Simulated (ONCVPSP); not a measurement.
# An ONCV potential for W, from input to tests

Task: generate the file, and judge it by its errors in other configurations, its logarithmic derivatives, its ghosts and its cutoff.

Method: ONCVPSP 4.0.1.1 (patched build), LDA (Perdew-Wang 92), scalar-relativistic.

### 1 Starting point

Typed settings, in words:

```json
{"element": "tungsten (W, Z = 74)", "type": "optimised norm-conserving Vanderbilt (ONCV)", "frozen core": "[Kr] 4d10 4f14", "valence charge": "14", "reference configuration": "5s2 5p6 5d4 6s2", "partial waves": "5s+6s: rc 1.85 bohr, ncon 4, nbas 7, qcut 5.6 1/bohr, 2 projectors; 5p: rc 1.75 bohr, ncon 4, nbas 7, qcut 7.4 1/bohr, 2 projectors, debl 0.5 Ha; 5d: rc 1.75 bohr, ncon 4, nbas 9, qcut 8.6 1/bohr, local", "local potential": "the d channel", "core correction": "Teter function, fcfact 2.75, rcfact 1.45"}
```

An earlier all-electron run gives the scale for the radii.

All-electron outer shells of the reference configuration (LDA (PZ), scalar-relativistic, ld1.x):

| shell | level (eV) | outermost node (bohr) | outermost maximum (bohr) |
| --- | --- | --- | --- |
| 5s | -79.30 | 0.53 | 0.96 |
| 5p | -43.38 | 0.57 | 1.09 |
| 4f | -33.46 | – | 0.43 |
| 6s | -5.91 | 1.28 | 2.64 |
| 5d | -4.68 | 0.63 | 1.50 |
| 6p | -1.47 | 1.54 | 3.75 |

### 2 The generation run

The input, W.dat:

```
# ATOM AND REFERENCE CONFIGURATION
# atsym  z   nc   nv     iexc    psfile
  W 74.00   10    4  -001012      upf
#
#   n    l    f
    1    0    2.00
    2    0    2.00
    2    1    6.00
    3    0    2.00
    3    1    6.00
    3    2   10.00
    4    0    2.00
    4    1    6.00
    4    2   10.00
    4    3   14.00
    5    0    2.00
    5    1    6.00
    5    2    4.00
    6    0    2.00
#
# PSEUDOPOTENTIAL AND OPTIMIZATION
# lmax
    2
#
#   l,   rc,      ep,       ncon, nbas, qcut
    0    1.85    0.00    4    7    5.60
    1    1.75    0.00    4    7    7.40
    2    1.75    0.00    4    9    8.60
#
# LOCAL POTENTIAL
# lloc, lpopt,  rc(5),   dvloc0
    2    5    1.75    0.00
#
# VANDERBILT-KLEINMAN-BYLANDER PROJECTORs
# l, nproj, debl
    0    2    3.10
    1    2    0.50
    2    0    3.90
#
# MODEL CORE CHARGE
# icmod, fcfact, rcfact
    3    2.75    1.45
#
# LOG DERIVATIVE ANALYSIS
# epsh1, epsh2, depsh
   -4.00    5.00    0.02
#
# OUTPUT GRID
# rlmax, drl
    6.00    0.01
#
# TEST CONFIGURATIONS
# ncnf
    4
# nvcnf
#   n    l    f
    4
    5    0    2.00
    5    1    6.00
    5    2    4.00
    6    0    1.00
#
    4
    5    0    2.00
    5    1    6.00
    5    2    4.00
    6    0    0.00
#
    4
    5    0    2.00
    5    1    6.00
    5    2    3.00
    6    0    0.00
#
    5
    5    0    2.00
    5    1    6.00
    5    2    4.00
    6    0    0.00
    6    1    2.00
#
```

Launch:

```console
$ oncvpsp.x < W.dat > W.out
```

Output in W.out (without the consistency checks and plot data):

```text
ONCVPSP  (Optimized Norm-Conservinng Vanderbilt PSeudopotential)
scalar-relativistic version 4.0.1.1, modified

#   n    l    f        energy (Ha)
    1    0    2.00    -2.5518624E+03
    2    0    2.00    -4.4048929E+02
    2    1    6.00    -3.8536175E+02
    3    0    2.00    -1.0142897E+02
    3    1    6.00    -8.5106989E+01
    3    2   10.00    -6.6304966E+01
    4    0    2.00    -2.0899572E+01
    4    1    6.00    -1.5543542E+01
    4    2   10.00    -8.7556669E+00
    4    3   14.00    -1.2296833E+00
    5    0    2.00    -2.9141510E+00
    5    1    6.00    -1.5944019E+00
    5    2    4.00    -1.7195933E-01
    6    0    2.00    -2.1693672E-01

Reference configufation results
  iterations    28
  all-electron total energy (Ha)   -1.61330958D+04

Begin loop to  construct optimized pseudo wave functions
and semi-local pseudopoentials for all angular momenta

Calculating optimized projector #   1

 for l=   0

    Fraction of norm inside rc  0.971729
    Optimizing pswf for qcut=   5.59 a_B^-1,  ecut=  15.63 Ha
    Residual kinetic energy error=  1.01D-04 Ha

    Energy error per electron        Cutoff
         Ha          eV             Ha
         0.01000     0.27211        5.46
         0.00100     0.02721       12.27
         0.00010     0.00272       16.40
         0.00001     0.00027       36.74

Calculating optimized projector #   2

 for l=   0

    Fraction of norm inside rc  0.087046
    Optimizing pswf for qcut=   5.59 a_B^-1,  ecut=  15.63 Ha
    Residual kinetic energy error=  1.87D-04 Ha

    Energy error per electron        Cutoff
         Ha          eV             Ha
         0.01000     0.27211        4.39
         0.00100     0.02721       12.58
         0.00010     0.00272       17.84
         0.00001     0.00027       45.44

WARNING wellstate: negative energy specified for n= 6 l=  1
WARNING scattering state with energy  0.25000000
WARNING will be used for the first projector

   Wellstate for l =  1  n =  6
     eigenvalue =   0.2500
     asymptotic potential =   0.7500
     half-point radius =  3.5285

Calculating optimized projector #   1

 for l=   1

    Fraction of norm inside rc  0.875651
    Optimizing pswf for qcut=   7.40 a_B^-1,  ecut=  27.42 Ha
    Residual kinetic energy error=  4.11D-06 Ha

    Energy error per electron        Cutoff
         Ha          eV             Ha
         0.01000     0.27211        8.54
         0.00100     0.02721       17.06
         0.00010     0.00272       22.31
         0.00001     0.00027       26.20

Calculating optimized projector #   2

 for l=   1

    Fraction of norm inside rc  0.087312
    Optimizing pswf for qcut=   7.40 a_B^-1,  ecut=  27.42 Ha
    Residual kinetic energy error=  8.79D-06 Ha

    Energy error per electron        Cutoff
         Ha          eV             Ha
         0.01000     0.27211        7.60
         0.00100     0.02721       16.11
         0.00010     0.00272       22.76
         0.00001     0.00027       27.30

Calculating optimized projector #   1

 for l=   2

    Fraction of norm inside rc  0.442359
    Optimizing pswf for qcut=   8.60 a_B^-1,  ecut=  36.97 Ha
    Residual kinetic energy error=  2.46D-08 Ha

    Energy error per electron        Cutoff
         Ha          eV             Ha
         0.01000     0.27211       10.82
         0.00100     0.02721       14.44
         0.00010     0.00272       17.37
         0.00001     0.00027       20.61

Construct Vanderbilt / Kleinmman-Bylander projectors

B matrix Hermiticity error, ll=   0
   1   2    3.6247E-04

  Orthonormal projector coefficients -1.9356E+01  1.7074E+00

B matrix Hermiticity error, ll=   1
   1   2    2.6383E-04

  Orthonormal projector coefficients  2.5129E+00 -8.7770E-02

Model core correction analysis
  based on d2Exc/dn_idn_j

d2excae - all-electron derivatives

   -2.560138D-02   -2.272557D-02   -1.045597D-02   -1.923701D-03
   -2.272557D-02   -2.279971D-02   -1.361850D-02   -3.194015D-03
   -1.045600D-02   -1.361849D-02   -1.656103D-02   -1.242846D-02
   -1.923691D-03   -3.193904D-03   -1.242676D-02   -2.159766D-02

d2excps - pseudofunction derivatives with no core correction

   -5.118746D-02   -3.475533D-02   -1.326731D-02   -4.106572D-03
   -3.475687D-02   -3.233364D-02   -1.687012D-02   -4.055189D-03
   -1.326771D-02   -1.687033D-02   -1.813843D-02   -1.271018D-02
   -4.107258D-03   -4.055124D-03   -1.270849D-02   -2.188248D-02

rms 2nd derivative error    8.237534E-03

rmatch, rhocmatch    0.9527    9.7428

Teter function model core charge with specified parameters

d2excps - pseudofunction derivatives with core correction

   -3.215783D-02   -2.509666D-02   -1.077561D-02   -2.649450D-03
   -2.509669D-02   -2.533584D-02   -1.456515D-02   -3.458232D-03
   -1.077563D-02   -1.456515D-02   -1.714426D-02   -1.257359D-02
   -2.649468D-03   -3.458122D-03   -1.257189D-02   -2.175026D-02

rms 2nd derivative error    2.004036E-03

Pseudoatom total energy  -69.103621

Diagnostic tests using Vanderbilt-Kleinman-Bylander pseudopotentials
  1 or more projectors used as specified by nproj input data

   l    rcore       rmatch      e in        delta e   norm test  slope test

   0   1.8505973   1.9067855  -2.9141510   0.0000326   0.9989808   0.9989720
   0   1.8505973   1.9067855  -0.2169367   0.0000070   1.0001465   1.0001065

   1   1.7535983   1.8068413  -1.5944019  -0.0000040   1.0001798   1.0001869
   1   1.7535983   1.8068413   0.2500000   0.0000049   1.0002841   1.0002841

   2   1.7535983   1.8068413  -0.1719593   0.0000010   1.0000021   1.0000019

 Testing for bound ghosts
   n   l    E NL Schr. Eq   E Basis Diag.   E Cutoff

       0                      -12.671130     55.79  WARNING - GHOST(-)
   1   0       -2.914118       -2.914117     55.79
   2   0       -0.216930       -0.188014     55.79

   2   1       -1.594406       -1.594400     72.72

 Testing for highly-localized positive-energy ghosts
       l    <radius>/rc     E Basis Diag.   E Cutoff

Test configuration 0

   n   l     f        eae           eps        diff
   1   0  2.0000-2551.86243203
   2   0  2.0000 -440.48929288
   2   1  6.0000 -385.36174998
   3   0  2.0000 -101.42896722
   3   1  6.0000  -85.10698897
   3   2 10.0000  -66.30496575
   4   0  2.0000  -20.89957174
   4   1  6.0000  -15.54354244
   4   2 10.0000   -8.75566686
   4   3 14.0000   -1.22968332
   5   0  2.0000   -2.91415101   -2.91411838    3.26D-05
   5   1  6.0000   -1.59440194   -1.59440598   -4.04D-06
   5   2  4.0000   -0.17195933   -0.17195836    9.75D-07
   6   0  2.0000   -0.21693672   -0.21692971    7.01D-06

    Total energies and differences
      AE_ref= -1.61330958D+04  AE_tst= -1.61330958D+04  dif=  0.00D+00
      PS_ref= -6.91036212D+01  PS_tst= -6.91036212D+01  dif=  1.42D-14
      PSP excitation error= -1.42D-14

Test configuration 1

   n   l     f        eae           eps        diff
   1   0  2.0000-2552.14244452
   2   0  2.0000 -440.76739100
   2   1  6.0000 -385.63991795
   3   0  2.0000 -101.70726924
   3   1  6.0000  -85.38529202
   3   2 10.0000  -66.58312830
   4   0  2.0000  -21.17796169
   4   1  6.0000  -15.82191042
   4   2 10.0000   -9.03394633
   4   3 14.0000   -1.50789877
   5   0  2.0000   -3.19235190   -3.19429577   -1.94D-03
   5   1  6.0000   -1.87300341   -1.87351432   -5.11D-04
   5   2  4.0000   -0.44082075   -0.44071626    1.04D-04
   6   0  1.0000   -0.45856944   -0.45869309   -1.24D-04

    Total energies and differences
      AE_ref= -1.61330958D+04  AE_tst= -1.61327604D+04  dif=  3.35D-01
      PS_ref= -6.91036212D+01  PS_tst= -6.87681069D+01  dif=  3.36D-01
      PSP excitation error= -1.66D-04

Test configuration 2

   n   l     f        eae           eps        diff
   1   0  2.0000-2552.46365723
   2   0  2.0000 -441.08599442
   2   1  6.0000 -385.95862691
   3   0  2.0000 -102.02578329
   3   1  6.0000  -85.70380993
   3   2 10.0000  -66.90150957
   4   0  2.0000  -21.49653297
   4   1  6.0000  -16.14046013
   4   2 10.0000   -9.35238171
   4   3 14.0000   -1.82609655
   5   0  2.0000   -3.50978930   -3.51465871   -4.87D-03
   5   1  6.0000   -2.18986553   -2.19120003   -1.33D-03
   5   2  4.0000   -0.74222097   -0.74198981    2.31D-04

    Total energies and differences
      AE_ref= -1.61330958D+04  AE_tst= -1.61321718D+04  dif=  9.24D-01
      PS_ref= -6.91036212D+01  PS_tst= -6.81790292D+01  dif=  9.25D-01
      PSP excitation error= -5.76D-04

Test configuration 3

   n   l     f        eae           eps        diff
   1   0  2.0000-2552.94277433
   2   0  2.0000 -441.56686801
   2   1  6.0000 -386.43950989
   3   0  2.0000 -102.50362419
   3   1  6.0000  -86.18166909
   3   2 10.0000  -67.37992227
   4   0  2.0000  -21.97398037
   4   1  6.0000  -16.61801581
   4   2 10.0000   -9.83008685
   4   3 14.0000   -2.30264271
   5   0  2.0000   -3.98028780   -3.98722368   -6.94D-03
   5   1  6.0000   -2.65040566   -2.65335731   -2.95D-03
   5   2  3.0000   -1.15529918   -1.15563927   -3.40D-04

    Total energies and differences
      AE_ref= -1.61330958D+04  AE_tst= -1.61312271D+04  dif=  1.87D+00
      PS_ref= -6.91036212D+01  PS_tst= -6.72342419D+01  dif=  1.87D+00
      PSP excitation error= -7.19D-04

Test configuration 4

   n   l     f        eae           eps        diff
   1   0  2.0000-2551.97613832
   2   0  2.0000 -440.60124856
   2   1  6.0000 -385.47365928
   3   0  2.0000 -101.54139552
   3   1  6.0000  -85.21939896
   3   2 10.0000  -66.41723469
   4   0  2.0000  -21.01225183
   4   1  6.0000  -15.65619841
   4   2 10.0000   -8.86822602
   4   3 14.0000   -1.34214164
   5   0  2.0000   -3.02648963   -3.02997416   -3.48D-03
   5   1  6.0000   -1.70640487   -1.70731810   -9.13D-04
   5   2  4.0000   -0.27047560   -0.27029413    1.81D-04
   6   1  2.0000   -0.10513068   -0.10515466   -2.40D-05

    Total energies and differences
      AE_ref= -1.61330958D+04  AE_tst= -1.61327491D+04  dif=  3.47D-01
      PS_ref= -6.91036212D+01  PS_tst= -6.87566671D+01  dif=  3.47D-01
      PSP excitation error= -2.60D-04
```

Run time: 5.6 s. Hardware: 1 thread of Neoverse-N1, shared host.

The projector energies used in the p channel were -1.594, 0.250 Ha; the program set a typed value aside.

Partial waves on a coarse radial grid (AE all-electron, PS pseudo):

| r (bohr) | 5s AE | 5s PS |
| --- | --- | --- |
| 0.093 | 0.0678 | 0.1526 |
| 0.185 | 0.3093 | 0.3006 |
| 0.278 | -0.3808 | 0.4443 |
| 0.370 | -0.6223 | 0.5770 |
| 0.463 | -0.3452 | 0.6980 |
| 0.555 | 0.1237 | 0.8010 |
| 0.648 | 0.5669 | 0.8849 |
| 0.740 | 0.8848 | 0.9452 |
| 0.833 | 1.0728 | 0.9816 |
| 0.925 | 1.1476 | 0.9930 |
| 1.018 | 1.1413 | 0.9804 |
| 1.110 | 1.0820 | 0.9460 |
| 1.203 | 0.9909 | 0.8920 |
| 1.295 | 0.8862 | 0.8234 |
| 1.388 | 0.7769 | 0.7429 |
| 1.480 | 0.6724 | 0.6573 |
| 1.573 | 0.5743 | 0.5696 |
| 1.665 | 0.4870 | 0.4864 |
| 1.758 | 0.4091 | 0.4094 |
| 1.850 | 0.3422 | 0.3426 |
| 1.943 | 0.2843 | 0.2846 |
| 2.035 | 0.2356 | 0.2359 |
| 2.128 | 0.1942 | 0.1944 |
| 2.220 | 0.1599 | 0.1601 |
| 2.313 | 0.1311 | 0.1312 |
| 2.405 | 0.1074 | 0.1075 |

Densities times 4π (e/bohr³); a dash where the program caps the true core:

| r (bohr) | pseudo valence | true core | model core |
| --- | --- | --- | --- |
| 0.093 | 6.125 | – | 26.41 |
| 0.278 | 7.31 | – | 23.56 |
| 0.463 | 9.071 | – | 18.71 |
| 0.648 | 10.37 | – | 13.15 |
| 0.833 | 10.3 | 22.87 | 8.112 |
| 1.018 | 8.738 | 6.283 | 4.326 |
| 1.203 | 6.387 | 1.987 | 1.95 |
| 1.388 | 4.157 | 0.7008 | 0.7156 |
| 1.573 | 2.545 | 0.2659 | 0.1988 |
| 1.758 | 1.562 | 0.1062 | 0.03567 |
| 1.943 | 1.002 | 0.044 | 0.002304 |
| 2.128 | 0.6781 | 0.01878 | 0.0001338 |
| 2.313 | 0.4802 | 0.008209 | 0.0005635 |

### 3 The configuration tests of the same run

Energies count from the reference configuration 5s2 5p6 5d4 6s2; the error is all-electron less pseudo.

```csv
valence configuration,charge,ΔE all-electron (eV),error AE − PS (meV)
5s2 5p6 5d4 6s1,+1,9.125,-4.5
5s2 5p6 5d4 6s0,+2,25.144,-16
5s2 5p6 5d3 6s0,+3,50.849,-20
5s2 5p6 5d4 6s0 6p2,0,9.434,-7.1
```

### 4 Logarithmic derivatives

Taken from the files of the generation run. The phase is arctan(r·R′/R) of the radial function R, unwrapped, with energies in Ha. A pole is an energy at which the radial function vanishes at the test radius. The pseudo phase is shifted by a multiple of π to meet the all-electron one at the reference energy. Levels narrower than the energy grid can be missing from the poles. The last column is the largest difference on the grid between −0.5 and +0.5 Ha.

```tsv
channel	radius (bohr)	reference (Ha)	poles AE	poles PS	window around the reference with phases within 0.05 rad (Ha)	largest difference near zero (rad)
s	1.87	-0.22	-2.68, 4.71	-2.68	below 4.8	0.010
p	1.77	-1.59	-0.91	-0.91	the whole range	0.000
d	1.77	-0.17	1.46	1.43	below 3.2	0.001
```

Phases (rad) along the scan:

| E (Ha) | s AE | s PS | p AE | p PS |
| --- | --- | --- | --- | --- |
| -3.98 | 1.175 | 1.189 | 1.221 | 1.221 |
| -3.50 | 0.896 | 0.919 | 1.148 | 1.148 |
| -3.02 | -1.146 | -1.145 | 1.008 | 1.007 |
| -2.54 | -1.637 | -1.634 | 0.626 | 0.626 |
| -2.06 | -1.763 | -1.759 | -0.555 | -0.555 |
| -1.58 | -1.852 | -1.848 | -1.289 | -1.289 |
| -1.10 | -1.952 | -1.948 | -1.518 | -1.518 |
| -0.62 | -2.101 | -2.099 | -1.633 | -1.633 |
| -0.14 | -2.381 | -2.381 | -1.719 | -1.719 |
| 0.34 | -2.976 | -2.966 | -1.801 | -1.801 |
| 0.82 | -3.751 | -3.718 | -1.903 | -1.903 |
| 1.30 | -4.180 | -4.144 | -2.060 | -2.060 |
| 1.78 | -4.382 | -4.347 | -2.359 | -2.362 |
| 2.26 | -4.492 | -4.458 | -3.003 | -3.015 |
| 2.74 | -4.563 | -4.527 | -3.779 | -3.795 |
| 3.22 | -4.612 | -4.575 | -4.179 | -4.191 |
| 3.70 | -4.651 | -4.611 | -4.367 | -4.376 |
| 4.18 | -4.682 | -4.638 | -4.471 | -4.480 |
| 4.66 | -4.709 | -4.661 | -4.537 | -4.546 |

### 5 Convergence and ghost test

From the same output: the cutoffs (Ha) at which the residual kinetic energy of the hardest occupied pseudo-wave falls to 1 and 0.1 mHa per electron are 17 Ha and 22 Ha.

The program's own ghost test: GHOST(-) flagged for s at -344.8 eV; no localised positive-energy state flagged.

Cutoff (Ha) at which the first wave of each channel reaches a given error (Ha per electron):

| error | s | p | d |
| --- | --- | --- | --- |
| 1.0e-02 | 5.5 | 8.5 | 10.8 |
| 3.2e-03 | 10.2 | 10.0 | 12.7 |
| 1.0e-03 | 12.3 | 17.1 | 14.4 |
| 3.2e-04 | 13.9 | 20.1 | 16.0 |
| 1.0e-04 | 16.4 | 22.3 | 17.4 |
| 3.2e-05 | 31.1 | 24.2 | 18.9 |
| 1.0e-05 | 36.7 | 26.2 | 20.6 |

### 6 Summary of results

| quantity | value |
| --- | --- |
| cutoffs for 1 and 0.1 mHa per electron, occupied waves | 17 Ha and 22 Ha |
| bound ghosts | s at -344.80 eV |
| GHOST(+) flags | none at low energy |
| largest test error (AE − PS) | -20 meV, for 5s2 5p6 5d3 6s0 |
| largest phase difference near zero energy, channels read | 0.010 rad |
| rms error of d²Exc/dn², without and with the model core | 8.24 and 2.00 mHa |
| projector energies reset by the program | p: -1.594, 0.250 Ha |

A bound ghost (s) makes it unfit for use: electrons can fall into a state that the atom doesn't have. By total energies transferability is good: the largest error is 20 meV on 50.8 eV, for 5s2 5p6 5d3 6s0. Atomic tests can pass in spite of a ghost, since they solve only for the levels asked. The potential is soft on the atom at that tolerance: the looser tolerance needs 17 Ha. At the looser tolerance the 5p wave is the slowest; 5d needs 14 Ha. Near zero energy the phases of the channels with partial waves agree within 0.010 rad. 
